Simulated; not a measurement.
# NbTlO2: one candidate of a structure search, part 3 of 3

Where does this trial cell of NbTlO2 go when cell and atoms are let free?

DFT PBE, scalar-relativistic, plane waves, PAW.

### Step 4. Full relaxation

The end of the coarse run is made exact in the group found at a tolerance of 0.06 Å and reduced to its primitive cell. The moments had died out, so spin is switched off.

File input.yaml:

```yaml
crystal:
  lattice:
    - [2.7652179932, 0.0, 0.0]
    - [0.0, 2.7652179932, 0.0]
    - [0.0, 0.0, 7.6971474834]
  atoms:
    - { symbol: Nb, position: [0.0, 0.0, 0.0] }
    - { symbol: Tl, position: [0.5, 0.5, 0.5] }
    - { symbol: O, position: [0.5, 0.5, 0.1501577439] }
    - { symbol: O, position: [0.5, 0.5, 0.8498422561] }
basis:
  ecutwfc: 420
kpoints:
  mp_grid: { grid: [16, 16, 6] }
hamiltonian:
  xc: pbe
scf:
  occupations: { method: gaussian, width: 0.1 }
output:
  forces: true
  stress: true
  eigenvalues: true
relax:
  adjacent_minimum: "off"
  f_tol: 0.01
  max_steps: 80
  cell: { stress_tol: 0.05 }
```

Run with:

```bash
> dft run input.yaml --threads 1 --pin off --max-ram 2560MiB --backend cpu --events-out ev --progress --plain --runs-dir out
```

The log of the run:

```text
Warning: RAYON_NUM_THREADS=1 ignored (pool sized by the plan → 1); use --threads N
Engine: dft, aarch64-unknown-linux-gnu
Pseudopotentials: kind: paw
Pseudopotential: Nb, paw, valence charge 13, recommended cutoff 420 eV (normal), Nb.paw
Pseudopotential: Tl, paw, valence charge 13, recommended cutoff 420 eV (normal), Tl.paw
Pseudopotential: O, paw, valence charge 6, recommended cutoff 420 eV (normal), O.paw
Functional definition: PBE
  parameter kappa = 0.804
  parameter beta = 0.06672455060314922
  exchange = pbe_x(kappa = kappa, mu = beta*pi^2/3)
  correlation = pbe_c(beta = beta)
Crystal: 4 atoms, lattice volume = 58.856 Å³
Basis set: ecut = 420 eV, 1189 PW (Γ), exchange–correlation on 40×40×108 points (8 copies of the dense FFT grid, shifted against one another)
Bands: 23, of which v1, the nominal top of the filled ones, is band 19 counted from 1 (18 counted from 0)
Symmetry: 16 space group operations
Space group: P4/mmm (ITA 123), of the structure as read, at distance tolerance 3.9e-5 Å
k-points: 180 of 1536
Non-local potential: Nb, projectors of the file, l = 0: 3, l = 1: 2, l = 2: 2, l = 3: 1
Non-local potential: Tl, projectors of the file, l = 0: 2, l = 1: 2, l = 2: 2, l = 3: 1
Non-local potential: O, projectors of the file, l = 0: 2, l = 1: 2, l = 2: 1
PAW form: soft (Blöchl's): semilocal exchange-correlation on the pseudo side does not see the compensation charge
PAW one-centre angular grid: Nb, 590 points (default); XC on 64 Gauss nodes
PAW one-centre angular grid: Tl, 590 points (default); XC on 64 Gauss nodes
PAW one-centre angular grid: O, 110 points (default); XC on 64 Gauss nodes
Initial density: superposition of atomic densities (neutral atoms: chi_scale 0, normalization atom), corrected by the library's trained network
Initial wavefunctions: pseudopotential atomic-orbital guess
Functional: x = pbe(κ = 0.804, μ = 0.2195149727645171), c = pbe(β = 0.06672455060314922)
SCF iter   1: F=—  HF=-17131.996810 eV  |F-HF|=—  |Δ(HF+E_count)|=         —  Δρ=1.83e-2  dr2=5.63e-1  ethr=1.77e-3  ⟨swp⟩=5.7  Hψ=19572  notcnv=0
preconditioner: auto → LDOS  [metal: Δε(μ)=0.014 eV  Ē_g=11.477 eV  σ=0.100 eV  W_gap=0.08  n_scr=18 (ndim 8)  ℏωp=26.5 eV  f_vac=0.015  D(μ)=1.07/eV (n_scr^D=4)  β→1.0]
SCF iter   2: F=—  HF=-17131.960446 eV  |F-HF|=—  |Δ(HF+E_count)|=   3.64e-2  Δρ=1.30e-2  dr2=1.01e-1  ethr=1.48e-3  ⟨swp⟩=2.0  Hψ=6238  notcnv=0  defer=16
SCF iter   3: F=—  HF=-17131.956961 eV  |F-HF|=—  |Δ(HF+E_count)|=   3.48e-3  Δρ=1.21e-2  dr2=7.97e-2  ethr=2.65e-4  ⟨swp⟩=2.0  Hψ=7568  notcnv=0  defer=16
SCF iter   4: F=—  HF=-17131.942789 eV  |F-HF|=—  |Δ(HF+E_count)|=   1.42e-2  Δρ=4.75e-3  dr2=1.31e-2  ethr=2.10e-4  ⟨swp⟩=1.2  Hψ=5632  notcnv=0  defer=14
SCF iter   5: F=—  HF=-17131.940335 eV  |F-HF|=—  |Δ(HF+E_count)|=   2.45e-3  Δρ=1.01e-3  dr2=5.96e-4  ethr=3.44e-5  ⟨swp⟩=2.0  Hψ=5153  notcnv=0  defer=14
SCF iter   6: F=—  HF=-17131.940230 eV  |F-HF|=—  |Δ(HF+E_count)|=   1.04e-4  Δρ=1.20e-4  dr2=8.76e-6  ethr=1.57e-6  ⟨swp⟩=2.0  Hψ=6119  notcnv=0  defer=14
SCF iter   7: F=—  HF=-17131.940071 eV  |F-HF|=—  |Δ(HF+E_count)|=   1.59e-4  Δρ=1.16e-5  dr2=4.84e-8  ethr=2.63e-10  ⟨swp⟩=5.3  Hψ=22670  notcnv=0
SCF iter   8: F=-17131.940071 eV  HF=-17131.940071 eV  |F-HF|=7.57e-10  |Δ(HF+E_count)|=   7.23e-9  Δρ=2.44e-6  dr2=3.88e-9  ethr=1.27e-10  ⟨swp⟩=2.0  Hψ=14662  notcnv=0
SCF 1 converged in 8 iterations: F = -17131.940071 eV  dr2 = 3.88e-9
relax step   1: F+E_penalty+E_count = -17131.94007136 eV  Δ(F+E_penalty+E_count) = +0.000e0 eV  max|allowed force component| = 1.254e-2 eV/Å  Δτ_max = 0.0000 Å  P = +0.879 GPa  Ω = 58.856 Å³  (8 SCF iters, dr2 threshold 1.00e-7 eV, accepted)
Crystal: 4 atoms, lattice volume = 59.376 Å³
Initial density: handed on by an earlier stage of this run
Initial wavefunctions: those handed on with the density
iter 1 solved again at ethr=5.41e-6 eV; its pass at ethr=3.10e-3 eV (dr2=2.06e-3 eV) is discarded
SCF iter   1: F=—  HF=-17131.937299 eV  |F-HF|=—  |Δ(HF+E_count)|=         —  Δρ=1.44e-3  dr2=2.00e-3  ethr=5.41e-6  ⟨swp⟩=2.0  Hψ=25193  notcnv=0
preconditioner: auto → LDOS  [metal: Δε(μ)=0.027 eV  Ē_g=11.177 eV  σ=0.100 eV  W_gap=0.15  n_scr=18 (ndim 8)  ℏωp=26.4 eV  f_vac=0.019  D(μ)=0.97/eV (n_scr^D=4)  β→1.0]
SCF iter   2: F=—  HF=-17131.937102 eV  |F-HF|=—  |Δ(HF+E_count)|=   1.97e-4  Δρ=1.25e-3  dr2=1.67e-3  ethr=5.26e-6  ⟨swp⟩=2.0  Hψ=7199  notcnv=0
SCF iter   3: F=—  HF=-17131.936849 eV  |F-HF|=—  |Δ(HF+E_count)|=   2.53e-4  Δρ=7.25e-4  dr2=2.90e-4  ethr=4.39e-6  ⟨swp⟩=2.0  Hψ=5658  notcnv=0
SCF iter   4: F=—  HF=-17131.936620 eV  |F-HF|=—  |Δ(HF+E_count)|=   2.29e-4  Δρ=1.28e-4  dr2=9.95e-6  ethr=7.64e-7  ⟨swp⟩=2.0  Hψ=6623  notcnv=0
SCF iter   5: F=—  HF=-17131.936622 eV  |F-HF|=—  |Δ(HF+E_count)|=   1.72e-6  Δρ=3.19e-5  dr2=6.89e-7  ethr=2.62e-8  ⟨swp⟩=2.1  Hψ=5523  notcnv=0
SCF iter   6: F=-17131.936622 eV  HF=-17131.936622 eV  |F-HF|=1.24e-8  |Δ(HF+E_count)|=   3.83e-7  Δρ=4.14e-6  dr2=1.01e-8  ethr=1.05e-9  ⟨swp⟩=5.1  Hψ=17277  notcnv=0
SCF 2 converged in 6 iterations: F = -17131.936622 eV  dr2 = 1.01e-8
relax step   2: F+E_penalty+E_count = -17131.93662210 eV  Δ(F+E_penalty+E_count) = +3.449e-3 eV  max|allowed force component| = 1.980e-1 eV/Å  Δτ_max = 0.0063 Å  P = -0.636 GPa  Ω = 59.376 Å³  energy of the carried Pulay correction = -1.340e-3 eV  (6 SCF iters, dr2 threshold 4.00e-7 eV, rejected (line search))
Crystal: 4 atoms, lattice volume = 59.030 Å³
iter 1 solved again at ethr=3.96e-6 eV; its pass at ethr=3.10e-3 eV (dr2=1.50e-3 eV) is discarded
SCF iter   1: F=—  HF=-17131.941780 eV  |F-HF|=—  |Δ(HF+E_count)|=         —  Δρ=1.09e-3  dr2=1.45e-3  ethr=3.96e-6  ⟨swp⟩=2.0  Hψ=23124  notcnv=0
preconditioner: auto → LDOS  [metal: Δε(μ)=0.016 eV  Ē_g=11.199 eV  σ=0.100 eV  W_gap=0.09  n_scr=18 (ndim 8)  ℏωp=26.5 eV  f_vac=0.016  D(μ)=0.93/eV (n_scr^D=4)  β→1.0]
SCF iter   2: F=—  HF=-17131.941778 eV  |F-HF|=—  |Δ(HF+E_count)|=   1.86e-6  Δρ=1.36e-3  dr2=1.53e-3  ethr=3.80e-6  ⟨swp⟩=2.1  Hψ=7029  notcnv=0
SCF iter   3: F=—  HF=-17131.941525 eV  |F-HF|=—  |Δ(HF+E_count)|=   2.53e-4  Δρ=5.85e-4  dr2=1.81e-4  ethr=3.80e-6  ⟨swp⟩=2.0  Hψ=6340  notcnv=0
SCF iter   4: F=—  HF=-17131.941488 eV  |F-HF|=—  |Δ(HF+E_count)|=   3.76e-5  Δρ=8.17e-5  dr2=2.25e-6  ethr=4.76e-7  ⟨swp⟩=2.0  Hψ=6390  notcnv=0
SCF iter   5: F=—  HF=-17131.941331 eV  |F-HF|=—  |Δ(HF+E_count)|=   1.57e-4  Δρ=1.50e-5  dr2=1.13e-7  ethr=5.93e-9  ⟨swp⟩=2.0  Hψ=6513  notcnv=0
SCF iter   6: F=—  HF=-17131.941331 eV  |F-HF|=—  |Δ(HF+E_count)|=   1.56e-7  Δρ=1.95e-6  dr2=1.97e-9  ethr=2.98e-10  ⟨swp⟩=2.0  Hψ=7184  notcnv=0
SCF iter   7: F=—  HF=-17131.941331 eV  |F-HF|=—  |Δ(HF+E_count)|=   3.02e-9  Δρ=6.31e-7  dr2=1.45e-10  ethr=5.18e-12  ⟨swp⟩=2.0  Hψ=7527  notcnv=0
SCF iter   8: F=-17131.941331 eV  HF=-17131.941331 eV  |F-HF|=7.28e-12  |Δ(HF+E_count)|=  3.64e-11  Δρ=1.60e-7  dr2=9.81e-12  ethr=1.00e-12  ⟨swp⟩=5.0  Hψ=16058  notcnv=0
the search or the solves at the SCF's close seem to have found levels that the self-consistency loop had missed (the run counts 1). By its estimate they hold under 1e-12 electrons; where the run keeps them, the occupations were computed again with them
SCF 3 converged in 8 iterations: F = -17131.941331 eV  dr2 = 9.81e-12
relax step   3: F+E_penalty+E_count = -17131.94133101 eV  Δ(F+E_penalty+E_count) = -1.260e-3 eV  max|allowed force component| = 2.474e-2 eV/Å  Δτ_max = 0.0003 Å  P = +0.157 GPa  Ω = 59.030 Å³  energy of the carried Pulay correction = -4.515e-4 eV  (8 SCF iters, accepted)
Crystal: 4 atoms, lattice volume = 59.102 Å³
iter 1 solved again at ethr=5.90e-7 eV; its pass at ethr=3.10e-3 eV (dr2=2.24e-4 eV) is discarded
SCF iter   1: F=—  HF=-17131.941364 eV  |F-HF|=—  |Δ(HF+E_count)|=         —  Δρ=2.92e-4  dr2=2.19e-4  ethr=5.90e-7  ⟨swp⟩=1.2  Hψ=19192  notcnv=0
preconditioner: auto → LDOS  [metal: Δε(μ)=0.013 eV  Ē_g=11.196 eV  σ=0.100 eV  W_gap=0.07  n_scr=18 (ndim 8)  ℏωp=26.5 eV  f_vac=0.019  D(μ)=0.93/eV (n_scr^D=4)  β→1.0]
SCF iter   2: F=—  HF=-17131.941361 eV  |F-HF|=—  |Δ(HF+E_count)|=   2.78e-6  Δρ=4.65e-4  dr2=1.31e-4  ethr=5.76e-7  ⟨swp⟩=2.0  Hψ=6251  notcnv=0
SCF iter   3: F=—  HF=-17131.941177 eV  |F-HF|=—  |Δ(HF+E_count)|=   1.84e-4  Δρ=4.43e-5  dr2=1.32e-6  ethr=3.44e-7  ⟨swp⟩=2.0  Hψ=5659  notcnv=0
SCF iter   4: F=—  HF=-17131.941177 eV  |F-HF|=—  |Δ(HF+E_count)|=   3.86e-7  Δρ=1.63e-5  dr2=3.04e-7  ethr=3.72e-10  ⟨swp⟩=6.0  Hψ=20010  notcnv=0
SCF iter   5: F=-17131.941177 eV  HF=-17131.941177 eV  |F-HF|=4.62e-8  |Δ(HF+E_count)|=   1.68e-8  Δρ=6.67e-6  dr2=5.99e-8  ethr=3.72e-10  ⟨swp⟩=4.1  Hψ=12661  notcnv=0
SCF 4 converged in 5 iterations: F = -17131.941177 eV  dr2 = 5.99e-8
relax step   4: F+E_penalty+E_count = -17131.94117655 eV  Δ(F+E_penalty+E_count) = +1.545e-4 eV  max|allowed force component| = 1.853e-2 eV/Å  Δτ_max = 0.0012 Å  P = -0.069 GPa  Ω = 59.102 Å³  energy of the carried Pulay correction = -6.362e-4 eV  (5 SCF iters, dr2 threshold 1.41e-7 eV, accepted)
Crystal: 4 atoms, lattice volume = 59.090 Å³
iter 1 solved again at ethr=1.02e-7 eV; its pass at ethr=3.10e-3 eV (dr2=3.87e-5 eV) is discarded
SCF iter   1: F=—  HF=-17131.941390 eV  |F-HF|=—  |Δ(HF+E_count)|=         —  Δρ=1.41e-4  dr2=3.82e-5  ethr=1.02e-7  ⟨swp⟩=1.0  Hψ=19098  notcnv=0
preconditioner: auto → LDOS  [metal: Δε(μ)=0.010 eV  Ē_g=11.206 eV  σ=0.100 eV  W_gap=0.06  n_scr=18 (ndim 8)  ℏωp=26.5 eV  f_vac=0.019  D(μ)=0.94/eV (n_scr^D=4)  β→1.0]
SCF iter   2: F=—  HF=-17131.941233 eV  |F-HF|=—  |Δ(HF+E_count)|=   1.58e-4  Δρ=2.44e-4  dr2=3.62e-5  ethr=1.00e-7  ⟨swp⟩=2.0  Hψ=6804  notcnv=0
SCF iter   3: F=—  HF=-17131.941228 eV  |F-HF|=—  |Δ(HF+E_count)|=   5.11e-6  Δρ=1.01e-4  dr2=6.02e-6  ethr=9.52e-8  ⟨swp⟩=2.0  Hψ=6753  notcnv=0
SCF iter   4: F=—  HF=-17131.941225 eV  |F-HF|=—  |Δ(HF+E_count)|=   2.47e-6  Δρ=1.82e-5  dr2=2.83e-7  ethr=1.59e-8  ⟨swp⟩=2.0  Hψ=5173  notcnv=0
SCF iter   5: F=-17131.941225 eV  HF=-17131.941225 eV  |F-HF|=1.60e-9  |Δ(HF+E_count)|=   3.69e-8  Δρ=2.11e-6  dr2=2.89e-9  ethr=6.71e-11  ⟨swp⟩=3.5  Hψ=16249  notcnv=0
SCF 5 converged in 5 iterations: F = -17131.941225 eV  dr2 = 2.89e-9
relax step   5: F+E_penalty+E_count = -17131.94122509 eV  Δ(F+E_penalty+E_count) = -4.854e-5 eV  max|allowed force component| = 9.569e-4 eV/Å  Δτ_max = 0.0008 Å  P = +0.003 GPa  Ω = 59.090 Å³  energy of the carried Pulay correction = -6.037e-4 eV  (5 SCF iters, dr2 threshold 2.55e-8 eV, accepted)
Initial wavefunctions: pseudopotential atomic-orbital guess (no wavefunctions were taken with the density)
iter 1 solved again at ethr=5.73e-9 eV; its pass at ethr=3.10e-3 eV (dr2=2.18e-6 eV) is discarded
SCF iter   1: F=—  HF=-17131.941973 eV  |F-HF|=—  |Δ(HF+E_count)|=         —  Δρ=5.01e-5  dr2=1.51e-7  ethr=5.73e-9  ⟨swp⟩=4.1  Hψ=33530  notcnv=0
preconditioner: auto → LDOS  [metal: Δε(μ)=0.009 eV  Ē_g=11.204 eV  σ=0.100 eV  W_gap=0.05  n_scr=18 (ndim 8)  ℏωp=26.5 eV  f_vac=0.019  D(μ)=0.94/eV (n_scr^D=4)  β→1.0]
SCF iter   2: F=—  HF=-17131.941822 eV  |F-HF|=—  |Δ(HF+E_count)|=   1.51e-4  Δρ=3.16e-5  dr2=5.05e-7  ethr=3.98e-10  ⟨swp⟩=2.5  Hψ=7268  notcnv=0
SCF iter   3: F=—  HF=-17131.941822 eV  |F-HF|=—  |Δ(HF+E_count)|=   7.37e-8  Δρ=1.61e-5  dr2=1.55e-7  ethr=3.98e-10  ⟨swp⟩=2.0  Hψ=6850  notcnv=0
SCF iter   4: F=—  HF=-17131.941822 eV  |F-HF|=—  |Δ(HF+E_count)|=   2.67e-8  Δρ=5.00e-6  dr2=1.38e-8  ethr=3.98e-10  ⟨swp⟩=2.0  Hψ=4826  notcnv=0
SCF iter   5: F=—  HF=-17131.941822 eV  |F-HF|=—  |Δ(HF+E_count)|=   2.38e-9  Δρ=6.90e-7  dr2=2.82e-10  ethr=3.63e-11  ⟨swp⟩=2.0  Hψ=5603  notcnv=0
SCF iter   6: F=-17131.941822 eV  HF=-17131.941822 eV  |F-HF|=3.64e-12  |Δ(HF+E_count)|=  2.18e-11  Δρ=6.61e-8  dr2=2.54e-12  ethr=1.00e-12  ⟨swp⟩=3.3  Hψ=16343  notcnv=0
SCF 6 converged in 6 iterations: F = -17131.941822 eV  dr2 = 2.54e-12
relax step   6: F+E_penalty+E_count = -17131.94182225 eV  Δ(F+E_penalty+E_count) = -5.972e-4 eV  max|allowed force component| = 1.015e-3 eV/Å  Δτ_max = 0.0000 Å  P = +0.019 GPa  Ω = 59.090 Å³  stress off target by 2.10e-2 GPa  SCF on the basis re-selected at this cell (its energy is not comparable with the rows above)  (6 SCF iters)
basis re-selected at this cell: Δ(F+E_penalty+E_count) = -5.972e-4 eV, ΔP = +0.016 GPa vs the last step (what re-selecting the basis moved, of the pressure what is left beyond the Pulay correction that the steps carried, after the strain that the cell walked since its last selection, with what the two solves' SCF thresholds leave and, on support functions, any second-order correction that the steps lacked; it is no measure of the basis error at this ecutwfc). This SCF's stress stands 2.10e-2 GPa from its target on what of the cell is left free (relax.cell.stress_tol is 5.00e-2 GPa) and its largest allowed force component is 1.02e-3 eV/Å (relax.f_tol is 1.00e-2 eV/Å): within both
SCF converged after 6 iterations
Free energy (F): -17131.941822 eV
Harris-Foulkes:  -17131.941822 eV  (|F-HF|=3.64e-12)
Internal energy: -17131.937135 eV  (E = F + TS)
E sigma→0 (E₀):  -17131.939478 eV
Entropy (-TS):   -0.004688 eV (-1.172 meV/atom)
Fermi energy:    12.983044 eV
--- Per-component energies (eV) ---
  E_band       = -83.430461
  E_kinetic    = 1076.907237
  E_local      = -2662.470810  (includes V_loc(G=0)·N_el)
  E_nonlocal   = 531.303455
  E_hartree    = 982.549923
  E_xc         = -554.233411
  E_vxc        = -544.082211  (∫ρ·V_xc dr)
  E_paw        = -13552.575795  (= ΣΔE_a)
  E_vpaw       = -450.192818  (= ΣTr[D̂ρ^β])
  E_aug_tail   = 0.004824  (compensation charges beyond the density's cutoff)
  E_ewald      = -2953.422556
  E_smearing   = -0.004688  (= −TS)
  E_closure    = 0.000000  (closes the sum)
  Σ components = -17131.941822   (vs F -17131.941822, Δ=0.00e0)
--- Forces (eV/Å), atoms counted from 1 ---
  atom   1  Nb    -0.00000000     0.00000000     0.00000000
  atom   2  Tl     0.00000000    -0.00000000     0.00000000
  atom   3  O     -0.00000000     0.00000000     0.00101519
  atom   4  O      0.00000000     0.00000000    -0.00101519
  max |Σ_I F_I| component: 9.92e-29 eV/Å
--- Stress (GPa, compression-positive) ---
        0.017753      -0.000000      -0.000000
       -0.000000       0.017753      -0.000000
       -0.000000      -0.000000       0.021032
  P = ⅓ Tr σ = 0.0188 GPa (0.188 kbar)
--- Band table (eV; the first three rows and the last of 180) ---
  k-point 0: bands = ["-43.4532", "-19.6166", "-18.8323", "-18.8323", "-7.0431", "-5.4766", "-0.7573", "-0.2359", "1.4351", "1.4351", "1.7323", "2.8697", "6.6569", "8.9306", "8.9880", "8.9880", "9.1170", "9.8042", "9.8042", "13.8647", "14.2519", "15.9645", "17.0992"]
  k-point 1: bands = ["-43.4532", "-19.6166", "-18.8323", "-18.8323", "-7.0395", "-5.4836", "-0.7573", "-0.2352", "1.4351", "1.4351", "1.7323", "2.9432", "6.3224", "8.9859", "8.9859", "9.1170", "9.3688", "9.8066", "9.8066", "13.7439", "14.0807", "15.9646", "17.0980"]
  k-point 2: bands = ["-43.4532", "-19.6166", "-18.8323", "-18.8323", "-7.0323", "-5.4976", "-0.7573", "-0.2338", "1.4352", "1.4352", "1.7323", "3.1124", "5.7871", "8.9817", "8.9817", "9.1169", "9.8117", "9.8117", "10.1938", "13.1875", "13.9823", "15.9646", "17.0955"]
  k-point 179: bands = ["-43.1554", "-19.8644", "-19.8644", "-19.2334", "-6.3549", "-4.9132", "-0.2967", "0.5883", "0.5883", "1.5645", "2.4505", "5.9362", "5.9362", "6.6376", "7.9085", "7.9085", "10.4677", "13.7343", "13.7343", "13.8753", "14.3850", "16.6714", "17.1405"]
--- Relaxed structure (5 steps of the walk, 4 accepted, 1 SCFs on fresh bases) ---
  F+E_penalty+E_count = -17131.94182225 eV   max|allowed force component| = 1.015e-3 eV/Å   (the final SCF, on the basis selected at the relaxed cell)
  cell:  # Å, volume = 59.0895 Å³
    - [2.7735828235056346, -7.915203609791566e-35, 0.0]
    - [-7.915203609791566e-35, 2.7735828235056346, 0.0]
    - [0.0, 0.0, 7.681183903359666]
  atoms:
    - { symbol: Nb, position: [1.0882561684124716e-35, -2.856672442082738e-36, 0.0] }
    - { symbol: Tl, position: [0.5, 0.5, 0.5000000000000001] }
    - { symbol: O, position: [0.5, 0.5, 0.15024798412878118] }
    - { symbol: O, position: [0.5, 0.5, 0.849752015871219] }
```

Run time: 2.5 min. Hardware: 1 thread of Arm Neoverse N1, shared host; peak memory 0.49 GiB.

Relaxation path:

```
step  energy from step 1 (eV/cell)  largest force component (eV/Å)  pressure (GPa)  volume (Å³)
   1                        0.0000                          0.0125            0.88        58.86
   2                        0.0034                          0.1980           -0.64        59.38
   3                       -0.0013                          0.0247            0.16        59.03
   4                       -0.0011                          0.0185           -0.07        59.10
   5                       -0.0012                          0.0010            0.00        59.09
   6                       -0.0018                          0.0010            0.02        59.09
```

Step 1 is the start. Step 6 repeats the geometry before it on a plane-wave basis chosen anew for that cell, so its energy need not be comparable with the rows above. Step 2 was tried and not accepted.

|  | before | after | change |
| --- | --- | --- | --- |
| a (Å) | 2.765 | 2.774 | +0.3 % |
| b (Å) | 2.765 | 2.774 | +0.3 % |
| c (Å) | 7.697 | 7.681 | -0.2 % |
| volume (Å³/atom) | 14.71 | 14.77 | +0.4 % |
| shortest distance (Å) | 2.271 | 2.276 | +0.2 % |
| space group (0.01 Å) | P4/mmm | P4/mmm | same |

Forces and stress were held to the start's 16 operations: a distortion of lower symmetry was not tested.

### Step 5. Summary of results

What follows sums up all 3 parts. Changes of volume or cell count from the first structure of part 1.

| quantity | value |
| --- | --- |
| symmetry at the end (tolerance 0.05 Å) | space group P4/mmm (No. 123) |
| conventional cell | a = 2.774 Å, b = 2.774 Å, c = 7.681 Å, α = 90.00°, β = 90.00°, γ = 90.00° |
| volume | 14.77 Å³/atom |
| energy over the elements (uncorrected; H, N, O, F and Cl as molecules) | -1.39 eV/atom |
| gap on the mesh | none (metal) |

The symmetry goes from space group P4mm (No. 99) to space group P4/mmm (No. 123), and the volume per atom shrinks by 28.1 % from the first guess. A negative formation energy is needed for stability but isn't enough; other structures and compounds were not set against it here. No finished test with a distortion of lower symmetry is shown, so the end may be a saddle point. The runs treat Tl without spin-orbit coupling. Some metallic runs here have no spin polarisation while others do, so their energies compare only roughly. Where forces pass 15 eV/Å atoms stand far too close, the PAW spheres overlap strongly and those numbers are rough. Other magnetic orders were not searched.
